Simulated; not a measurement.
# Ga: a trial structure relaxed, part 2 of 2

Where does Ga go from the start given, Sb type (R-3m, No. 166)?

DFT PBE, scalar-relativistic, plane waves, PAW. Earlier steps stand in the parts before.

**4. The relaxation (candidate A)**

input.yaml reads:

```yaml
crystal:
  lattice:
    - [1.7424564867, 1.0060077217, 1.859854254]
    - [-1.7424564867, 1.0060077217, 1.859854254]
    - [0.0, -2.0120154433, 1.859854254]
  atoms:
    - { symbol: Ga, position: [0.5, 0.5, 0.5] }
basis:
  ecutwfc: 420
kpoints:
  mp_grid: { grid: [21, 21, 21] }
hamiltonian:
  xc: pbe
scf:
  occupations: { method: gaussian, width: 0.1 }
output:
  forces: true
  stress: true
  eigenvalues: true
relax:
  adjacent_minimum: "off"
  f_tol: 0.01
  max_steps: 80
  cell: { stress_tol: 0.05 }
```

Standard output:

```text
Warning: RAYON_NUM_THREADS=1 ignored (pool sized by the plan → 1); use --threads N
Engine: dft, x86_64-unknown-linux-gnu
Pseudopotentials: kind: paw
Pseudopotential: Ga, paw, valence charge 13, recommended cutoff 420 eV (normal), Ga.paw
Functional definition: PBE
  parameter kappa = 0.804
  parameter beta = 0.06672455060314922
  exchange = pbe_x(kappa = kappa, mu = beta*pi^2/3)
  correlation = pbe_c(beta = beta)
Crystal: 1 atoms, lattice volume = 19.561 Å³
Basis set: ecut = 420 eV, 379 PW (Γ), exchange–correlation on 40×40×40 points (8 copies of the dense FFT grid, shifted against one another)
Bands: 11, of which v1, the nominal top of the filled ones, is band 7 counted from 1 (6 counted from 0)
Symmetry: 12 space group operations
Space group: R-3m (ITA 166), of the structure as read, at distance tolerance 2.7e-5 Å
k-points: 891 of 9261
Non-local potential: Ga, projectors of the file, l = 0: 2, l = 1: 2, l = 2: 3, l = 3: 1
PAW form: soft (Blöchl's): semilocal exchange-correlation on the pseudo side does not see the compensation charge
PAW one-centre angular grid: Ga, 590 points (default); XC on 64 Gauss nodes
Initial density: superposition of atomic densities (neutral atoms: chi_scale 0, normalization atom), corrected by the library's trained network
Initial wavefunctions: pseudopotential atomic-orbital guess
Functional: x = pbe(κ = 0.804, μ = 0.2195149727645171), c = pbe(β = 0.06672455060314922)
SCF iter   1: F=—  HF=-3782.986097 eV  |F-HF|=—  |Δ(HF+E_count)|=         —  Δρ=6.16e-4  dr2=5.03e-5  ethr=1.77e-3  ⟨swp⟩=5.0  Hψ=58233  notcnv=0
preconditioner: auto → none  [metal: Δε(μ)=0.021 eV  Ē_g=21.639 eV  σ=0.100 eV  W_gap=0.12  n_scr=6 (ndim 8)  ℏωp=30.3 eV  f_vac=0.000  D(μ)=0.36/eV (n_scr^D=0)  sad-step TF]
SCF iter   2: F=—  HF=-3782.985939 eV  |F-HF|=—  |Δ(HF+E_count)|=   1.58e-4  Δρ=4.67e-4  dr2=2.08e-5  ethr=3.87e-7  ⟨swp⟩=2.5  Hψ=22684  notcnv=0
SCF iter   3: F=—  HF=-3782.985956 eV  |F-HF|=—  |Δ(HF+E_count)|=   1.70e-5  Δρ=1.65e-4  dr2=3.54e-6  ethr=1.60e-7  ⟨swp⟩=2.0  Hψ=14863  notcnv=0
SCF iter   4: F=—  HF=-3782.985961 eV  |F-HF|=—  |Δ(HF+E_count)|=   5.10e-6  Δρ=6.97e-5  dr2=6.20e-7  ethr=2.72e-8  ⟨swp⟩=2.2  Hψ=11466  notcnv=0
iter 5 did not close the SCF: its close was put off for the readings that it lacked (scf_convergence_deferred on its scf_iter line)
SCF iter   5: F=-3782.985961 eV  HF=-3782.985961 eV  |F-HF|=1.20e-7  |Δ(HF+E_count)|=   4.58e-7  Δρ=2.84e-5  dr2=9.11e-8  ethr=4.77e-9  ⟨swp⟩=2.0  Hψ=13905  notcnv=0
SCF iter   6: F=-3782.985961 eV  HF=-3782.985961 eV  |F-HF|=3.17e-9  |Δ(HF+E_count)|=   4.11e-8  Δρ=4.71e-6  dr2=2.38e-9  ethr=7.01e-10  ⟨swp⟩=3.8  Hψ=39341  notcnv=0
SCF 1 converged in 6 iterations: F = -3782.985961 eV  dr2 = 2.38e-9
relax step   1: F+E_penalty+E_count = -3782.98596093 eV  Δ(F+E_penalty+E_count) = +0.000e0 eV  max|allowed force component| = 0.000e0 eV/Å  Δτ_max = 0.0000 Å  P = +0.026 GPa  Ω = 19.561 Å³  (6 SCF iters, dr2 threshold 1.00e-7 eV, accepted)
Crystal: 1 atoms, lattice volume = 19.401 Å³
Basis set: ecut = 420 eV, 385 PW (Γ), exchange–correlation on 40×40×40 points (8 copies of the dense FFT grid, shifted against one another)
Initial density: handed on by an earlier stage of this run
Initial wavefunctions: those handed on with the density
iter 1 solved again at ethr=1.04e-6 eV; its pass at ethr=3.10e-3 eV (dr2=1.35e-4 eV) is discarded
SCF iter   1: F=—  HF=-3782.992079 eV  |F-HF|=—  |Δ(HF+E_count)|=         —  Δρ=1.06e-3  dr2=1.36e-4  ethr=1.04e-6  ⟨swp⟩=1.9  Hψ=84903  notcnv=0
preconditioner: auto → none  [metal: Δε(μ)=0.013 eV  Ē_g=21.672 eV  σ=0.100 eV  W_gap=0.07  n_scr=6 (ndim 8)  ℏωp=30.4 eV  f_vac=0.000  D(μ)=0.29/eV (n_scr^D=0)]
SCF iter   2: F=—  HF=-3782.992086 eV  |F-HF|=—  |Δ(HF+E_count)|=   7.41e-6  Δρ=5.21e-4  dr2=3.23e-5  ethr=1.04e-6  ⟨swp⟩=1.0  Hψ=9801  notcnv=0
SCF iter   3: F=—  HF=-3782.992091 eV  |F-HF|=—  |Δ(HF+E_count)|=   4.24e-6  Δρ=7.72e-5  dr2=5.83e-7  ethr=2.48e-7  ⟨swp⟩=2.0  Hψ=13206  notcnv=0
SCF iter   4: F=-3782.992090 eV  HF=-3782.992090 eV  |F-HF|=2.51e-9  |Δ(HF+E_count)|=   5.92e-7  Δρ=1.72e-5  dr2=2.83e-8  ethr=7.69e-10  ⟨swp⟩=6.0  Hψ=53335  notcnv=0
SCF 2 converged in 4 iterations: F = -3782.992090 eV  dr2 = 2.83e-8
relax step   2: F+E_penalty+E_count = -3782.99209003 eV  Δ(F+E_penalty+E_count) = -6.129e-3 eV  max|allowed force component| = 0.000e0 eV/Å  Δτ_max = 0.0000 Å  P = +0.124 GPa  Ω = 19.401 Å³  energy of the carried Pulay correction = +5.184e-5 eV  (4 SCF iters, dr2 threshold 1.00e-7 eV, accepted)
Crystal: 1 atoms, lattice volume = 19.126 Å³
Basis set: ecut = 420 eV, 397 PW (Γ), exchange–correlation on 40×40×40 points (8 copies of the dense FFT grid, shifted against one another)
iter 1 solved again at ethr=2.04e-6 eV; its pass at ethr=3.10e-3 eV (dr2=2.66e-4 eV) is discarded
SCF iter   1: F=—  HF=-3782.992439 eV  |F-HF|=—  |Δ(HF+E_count)|=         —  Δρ=1.57e-3  dr2=2.45e-4  ethr=2.04e-6  ⟨swp⟩=2.8  Hψ=94554  notcnv=0
preconditioner: auto → none  [metal: Δε(μ)=0.012 eV  Ē_g=21.707 eV  σ=0.100 eV  W_gap=0.07  n_scr=6 (ndim 8)  ℏωp=30.6 eV  f_vac=0.000  D(μ)=0.43/eV (n_scr^D=0)]
SCF iter   2: F=—  HF=-3782.992486 eV  |F-HF|=—  |Δ(HF+E_count)|=   4.66e-5  Δρ=7.73e-4  dr2=5.54e-5  ethr=1.88e-6  ⟨swp⟩=2.0  Hψ=14667  notcnv=0
SCF iter   3: F=—  HF=-3782.992515 eV  |F-HF|=—  |Δ(HF+E_count)|=   2.93e-5  Δρ=2.59e-4  dr2=6.92e-6  ethr=4.26e-7  ⟨swp⟩=2.1  Hψ=14518  notcnv=0
SCF iter   4: F=-3782.992509 eV  HF=-3782.992509 eV  |F-HF|=1.35e-8  |Δ(HF+E_count)|=   5.59e-6  Δρ=2.20e-5  dr2=7.24e-8  ethr=7.69e-10  ⟨swp⟩=5.6  Hψ=65501  notcnv=0
SCF 3 converged in 4 iterations: F = -3782.992509 eV  dr2 = 7.24e-8
relax step   3: F+E_penalty+E_count = -3782.99250941 eV  Δ(F+E_penalty+E_count) = -4.194e-4 eV  max|allowed force component| = 0.000e0 eV/Å  Δτ_max = 0.0000 Å  P = +0.595 GPa  Ω = 19.126 Å³  energy of the carried Pulay correction = +1.437e-4 eV  (4 SCF iters, dr2 threshold 1.00e-7 eV, accepted)
[... from here on, the SCF cycles and remarks between the steps are left out ...]
relax step   4: F+E_penalty+E_count = -3782.99249949 eV  Δ(F+E_penalty+E_count) = +9.927e-6 eV  max|allowed force component| = 0.000e0 eV/Å  Δτ_max = 0.0000 Å  P = -0.492 GPa  Ω = 19.576 Å³  energy of the carried Pulay correction = +6.935e-6 eV  (4 SCF iters, dr2 threshold 1.00e-7 eV, accepted)
relax step   5: F+E_penalty+E_count = -3782.99291613 eV  Δ(F+E_penalty+E_count) = -4.166e-4 eV  max|allowed force component| = 0.000e0 eV/Å  Δτ_max = 0.0000 Å  P = -0.020 GPa  Ω = 19.375 Å³  energy of the carried Pulay correction = +6.799e-5 eV  (4 SCF iters, dr2 threshold 1.00e-7 eV, accepted)
relax step   6: F+E_penalty+E_count = -3782.99304396 eV  Δ(F+E_penalty+E_count) = -1.278e-4 eV  max|allowed force component| = 0.000e0 eV/Å  Δτ_max = 0.0000 Å  P = +0.016 GPa  Ω = 19.360 Å³  energy of the carried Pulay correction = +7.307e-5 eV  (4 SCF iters, dr2 threshold 2.82e-8 eV, accepted)
relax step   7: F+E_penalty+E_count = -3782.99366692 eV  Δ(F+E_penalty+E_count) = -6.230e-4 eV  max|allowed force component| = 0.000e0 eV/Å  Δτ_max = 0.0000 Å  P = +0.099 GPa  Ω = 19.326 Å³  energy of the carried Pulay correction = +8.510e-5 eV  (4 SCF iters, dr2 threshold 1.00e-7 eV, accepted)
relax step   8: F+E_penalty+E_count = -3782.99491734 eV  Δ(F+E_penalty+E_count) = -1.250e-3 eV  max|allowed force component| = 0.000e0 eV/Å  Δτ_max = 0.0000 Å  P = +0.051 GPa  Ω = 19.283 Å³  energy of the carried Pulay correction = +1.018e-4 eV  (4 SCF iters, dr2 threshold 1.00e-7 eV, accepted)
relax step   9: F+E_penalty+E_count = -3782.99522053 eV  Δ(F+E_penalty+E_count) = -3.032e-4 eV  max|allowed force component| = 0.000e0 eV/Å  Δτ_max = 0.0000 Å  P = -0.056 GPa  Ω = 19.183 Å³  energy of the carried Pulay correction = +1.378e-4 eV  (4 SCF iters, dr2 threshold 1.00e-7 eV, accepted)
relax step  10: F+E_penalty+E_count = -3782.99525764 eV  Δ(F+E_penalty+E_count) = -3.711e-5 eV  max|allowed force component| = 0.000e0 eV/Å  Δτ_max = 0.0000 Å  P = +0.011 GPa  Ω = 19.183 Å³  energy of the carried Pulay correction = +1.367e-4 eV  (4 SCF iters, dr2 threshold 5.27e-8 eV, accepted)
relax step  11: F+E_penalty+E_count = -3782.99645715 eV  Δ(F+E_penalty+E_count) = -1.200e-3 eV  max|allowed force component| = 0.000e0 eV/Å  Δτ_max = 0.0000 Å  P = +0.169 GPa  Ω = 19.183 Å³  stress off target by 4.75e-1 GPa  SCF on the basis re-selected at this cell (its energy is not comparable with the rows above)  (6 SCF iters)
relax step  12: F+E_penalty+E_count = -3782.99714218 eV  Δ(F+E_penalty+E_count) = -6.850e-4 eV  max|allowed force component| = 0.000e0 eV/Å  Δτ_max = 0.0000 Å  P = +0.103 GPa  Ω = 19.176 Å³  energy of the carried Pulay correction = -4.657e-7 eV  (4 SCF iters, dr2 threshold 1.00e-7 eV, accepted)
relax step  13: F+E_penalty+E_count = -3782.99726185 eV  Δ(F+E_penalty+E_count) = -1.197e-4 eV  max|allowed force component| = 0.000e0 eV/Å  Δτ_max = 0.0000 Å  P = +0.014 GPa  Ω = 19.163 Å³  energy of the carried Pulay correction = +2.681e-7 eV  (4 SCF iters, dr2 threshold 1.00e-7 eV, accepted)
relax step  14: F+E_penalty+E_count = -3782.99721808 eV  Δ(F+E_penalty+E_count) = +4.377e-5 eV  max|allowed force component| = 0.000e0 eV/Å  Δτ_max = 0.0000 Å  P = -0.218 GPa  Ω = 19.267 Å³  energy of the carried Pulay correction = -3.043e-5 eV  (4 SCF iters, dr2 threshold 9.90e-9 eV, rejected (line search))
relax step  15: F+E_penalty+E_count = -3782.99728308 eV  Δ(F+E_penalty+E_count) = -2.124e-5 eV  max|allowed force component| = 0.000e0 eV/Å  Δτ_max = 0.0000 Å  P = +0.007 GPa  Ω = 19.170 Å³  energy of the carried Pulay correction = -1.471e-6 eV  (5 SCF iters, accepted)
relax step  16: F+E_penalty+E_count = -3782.99728118 eV  Δ(F+E_penalty+E_count) = +1.906e-6 eV  max|allowed force component| = 0.000e0 eV/Å  Δτ_max = 0.0000 Å  P = +0.007 GPa  Ω = 19.190 Å³  energy of the carried Pulay correction = -6.286e-6 eV  (4 SCF iters, dr2 threshold 8.08e-9 eV, accepted)
relax step  17: F+E_penalty+E_count = -3782.99730017 eV  Δ(F+E_penalty+E_count) = -1.899e-5 eV  max|allowed force component| = 0.000e0 eV/Å  Δτ_max = 0.0000 Å  P = +0.000 GPa  Ω = 19.186 Å³  energy of the carried Pulay correction = -5.561e-6 eV  (5 SCF iters, accepted)
relax step  18: F+E_penalty+E_count = -3782.99727592 eV  Δ(F+E_penalty+E_count) = +2.425e-5 eV  max|allowed force component| = 0.000e0 eV/Å  Δτ_max = 0.0000 Å  P = -0.001 GPa  Ω = 19.171 Å³  energy of the carried Pulay correction = -2.092e-6 eV  (6 SCF iters, rejected (line search))
relax step  19: F+E_penalty+E_count = -3782.99730469 eV  Δ(F+E_penalty+E_count) = -4.525e-6 eV  max|allowed force component| = 0.000e0 eV/Å  Δτ_max = 0.0000 Å  P = -0.000 GPa  Ω = 19.182 Å³  energy of the carried Pulay correction = -4.702e-6 eV  (6 SCF iters, accepted)
iter 1 solved again at ethr=1.33e-7 eV; its pass at ethr=3.10e-3 eV (dr2=1.72e-5 eV) is discarded
SCF iter   1: F=—  HF=-3782.997104 eV  |F-HF|=—  |Δ(HF+E_count)|=         —  Δρ=4.77e-4  dr2=9.25e-7  ethr=1.33e-7  ⟨swp⟩=2.2  Hψ=78898  notcnv=0
preconditioner: auto → none  [metal: Δε(μ)=0.013 eV  Ē_g=21.486 eV  σ=0.100 eV  W_gap=0.07  n_scr=6 (ndim 8)  ℏωp=30.6 eV  f_vac=0.000  D(μ)=0.34/eV (n_scr^D=0)]
SCF iter   2: F=—  HF=-3782.997252 eV  |F-HF|=—  |Δ(HF+E_count)|=   1.48e-4  Δρ=2.39e-4  dr2=2.33e-7  ethr=7.12e-9  ⟨swp⟩=1.0  Hψ=9801  notcnv=0
SCF iter   3: F=—  HF=-3782.997300 eV  |F-HF|=—  |Δ(HF+E_count)|=   4.82e-5  Δρ=8.29e-6  dr2=6.19e-9  ethr=1.79e-9  ⟨swp⟩=1.0  Hψ=9813  notcnv=0
SCF iter   4: F=—  HF=-3782.997300 eV  |F-HF|=—  |Δ(HF+E_count)|=   4.55e-9  Δρ=7.72e-7  dr2=1.65e-11  ethr=4.76e-11  ⟨swp⟩=2.0  Hψ=15405  notcnv=0
SCF iter   5: F=-3782.997300 eV  HF=-3782.997300 eV  |F-HF|=7.73e-12  |Δ(HF+E_count)|=  3.72e-10  Δρ=1.47e-7  dr2=9.50e-13  ethr=1.00e-12  ⟨swp⟩=4.3  Hψ=31145  notcnv=0
SCF 20 converged in 5 iterations: F = -3782.997300 eV  dr2 = 9.50e-13
relax step  20: F+E_penalty+E_count = -3782.99730013 eV  Δ(F+E_penalty+E_count) = +4.560e-6 eV  max|allowed force component| = 0.000e0 eV/Å  Δτ_max = 0.0000 Å  P = +0.000 GPa  Ω = 19.182 Å³  stress off target by 1.59e-3 GPa  SCF on the basis re-selected at this cell (its energy is not comparable with the rows above)  (5 SCF iters)
basis re-selected at this cell: Δ(F+E_penalty+E_count) = +4.560e-6 eV, ΔP = +0.000 GPa vs the last step (what re-selecting the basis moved, of the pressure what is left beyond the Pulay correction that the steps carried, after the strain that the cell walked since its last selection, with what the two solves' SCF thresholds leave and, on support functions, any second-order correction that the steps lacked; it is no measure of the basis error at this ecutwfc). This SCF's stress stands 1.59e-3 GPa from its target on what of the cell is left free (relax.cell.stress_tol is 5.00e-2 GPa) and its largest allowed force component is 0.00e0 eV/Å (relax.f_tol is 1.00e-2 eV/Å): within both
SCF converged after 5 iterations
Free energy (F): -3782.997300 eV
Harris-Foulkes:  -3782.997300 eV  (|F-HF|=7.73e-12)
Internal energy: -3782.995616 eV  (E = F + TS)
E sigma→0 (E₀):  -3782.996458 eV
Entropy (-TS):   -0.001684 eV (-1.684 meV/atom)
Fermi energy:    9.495771 eV
--- Per-component energies (eV) ---
  E_band       = -38.028421
  E_kinetic    = 114.536836
  E_local      = -1802.150506  (includes V_loc(G=0)·N_el)
  E_nonlocal   = 422.155680
  E_hartree    = 845.540819
  E_xc         = -69.349210
  E_vxc        = -58.080218  (∫ρ·V_xc dr)
  E_paw        = -1985.481720  (= ΣΔE_a)
  E_vpaw       = -405.571705  (= ΣTr[D̂ρ^β])
  E_aug_tail   = -0.000134  (compensation charges beyond the density's cutoff)
  E_ewald      = -1308.247381
  E_smearing   = -0.001684  (= −TS)
  E_closure    = 0.000000  (closes the sum)
  Σ components = -3782.997300   (vs F -3782.997300, Δ=0.00e0)
--- Forces (eV/Å), atoms counted from 1 ---
  atom   1  Ga     0.00000000    -0.00000000    -0.00000000
  max |Σ_I F_I| component: 1.68e-29 eV/Å
--- Stress (GPa, compression-positive) ---
        0.000830       0.000000      -0.000000
        0.000000       0.000830      -0.000000
       -0.000000      -0.000000      -0.001587
  P = ⅓ Tr σ = 0.0000 GPa (0.000 kbar)
--- Band table (eV; the first three rows and the last of 891) ---
  k-point 0: bands = ["-5.4825", "-5.4825", "-5.2821", "-5.2541", "-5.2541", "-1.4459", "20.0216", "20.0216", "21.7626", "23.5720", "23.5720"]
  k-point 1: bands = ["-5.4816", "-5.4797", "-5.2817", "-5.2549", "-5.2543", "-1.3927", "19.3360", "19.9685", "21.3551", "23.7094", "24.4453"]
  k-point 2: bands = ["-5.4789", "-5.4721", "-5.2802", "-5.2571", "-5.2544", "-1.2327", "17.7641", "19.8358", "21.0630", "24.0875", "25.4397"]
  k-point 890: bands = ["-5.4654", "-5.4176", "-5.4140", "-5.1245", "-5.1220", "6.4994", "7.1082", "16.2766", "16.6723", "20.9095", "21.8456"]
--- Relaxed structure (18 steps of the walk, 16 accepted, 2 SCFs on fresh bases) ---
  F+E_penalty+E_count = -3782.99730013 eV   max|allowed force component| = 0.000e0 eV/Å   (the final SCF, on the basis selected at the relaxed cell)
  cell:  # Å, volume = 19.1824 Å³
    - [1.59563559278067, 0.921240639039958, 2.174929113539622]
    - [-1.59563559278067, 0.921240639039958, 2.174929113539622]
    - [-3.134856746940191e-32, -1.8424812780214455, 2.1749291135643882]
  atoms:
    - { symbol: Ga, position: [0.49999999999999994, 0.49999999999999994, 0.5] }
```

Run time: 3.3 min. Hardware: 1 thread of an x86-64 CPU, shared host; peak memory 0.57 GiB.

Step by step:

| step | energy from step 1 (eV/cell) | largest force component (eV/Å) | pressure (GPa) | volume (Å³) |
| --- | --- | --- | --- | --- |
| 1 | 0.0000 | 0.0000 | 0.03 | 19.56 |
| 2 | -0.0061 | 0.0000 | 0.12 | 19.40 |
| 3 | -0.0065 | 0.0000 | 0.60 | 19.13 |
| 4 | -0.0065 | 0.0000 | -0.49 | 19.58 |
| 5 | -0.0070 | 0.0000 | -0.02 | 19.37 |
| 6 | -0.0071 | 0.0000 | 0.02 | 19.36 |
| 7 | -0.0077 | 0.0000 | 0.10 | 19.33 |
| 8 | -0.0090 | 0.0000 | 0.05 | 19.28 |
| 9 | -0.0093 | 0.0000 | -0.06 | 19.18 |
| 10 | -0.0093 | 0.0000 | 0.01 | 19.18 |
| 11 | -0.0105 | 0.0000 | 0.17 | 19.18 |
| 12 | -0.0112 | 0.0000 | 0.10 | 19.18 |
| 13 | -0.0113 | 0.0000 | 0.01 | 19.16 |
| 14 | -0.0113 | 0.0000 | -0.22 | 19.27 |
| 15 | -0.0113 | 0.0000 | 0.01 | 19.17 |
| 16 | -0.0113 | 0.0000 | 0.01 | 19.19 |
| 17 | -0.0113 | 0.0000 | 0.00 | 19.19 |
| 18 | -0.0113 | 0.0000 | 0.00 | 19.17 |
| 19 | -0.0113 | 0.0000 | 0.00 | 19.18 |
| 20 | -0.0113 | 0.0000 | 0.00 | 19.18 |

Step 1 is the start. Steps 11, 20 each repeat the geometry before them on a plane-wave basis chosen anew, so the energy can jump there without any move.

Lengths and angles in the start's conventional setting:

|  | before | after | change |
| --- | --- | --- | --- |
| a (Å) | 3.485 | 3.191 | -8.4 % |
| b (Å) | 3.485 | 3.191 | -8.4 % |
| c (Å) | 5.580 | 6.525 | +16.9 % |
| volume (Å³/atom) | 19.56 | 19.18 | -1.9 % |
| shortest distance (Å) | 2.740 | 2.850 | +4.0 % |
| space group (0.01 Å) | R-3m | R-3m | same |

The run keeps the 12 symmetry operations of the start, so it could not have lowered the symmetry.

**5. Results**

What follows sums up all 2 parts.

Rows marked E are candidates relaxed earlier by the same steps.

```
candidate                    start  space group at the end  atoms  volume (Å³/atom)  energy above the lowest (meV/atom)  gap on the mesh (eV)
        A  Sb type (R-3m, No. 166)                    R-3m      1             19.18                                 0.0                  0.00
       E1    C type (Fmmm, No. 69)                    Fmmm      2             20.87                                15.0                  0.00
```

What this shows: The lowest is A, in R-3m; E1 follows 15 meV/atom higher. The ranking holds among these candidates alone.
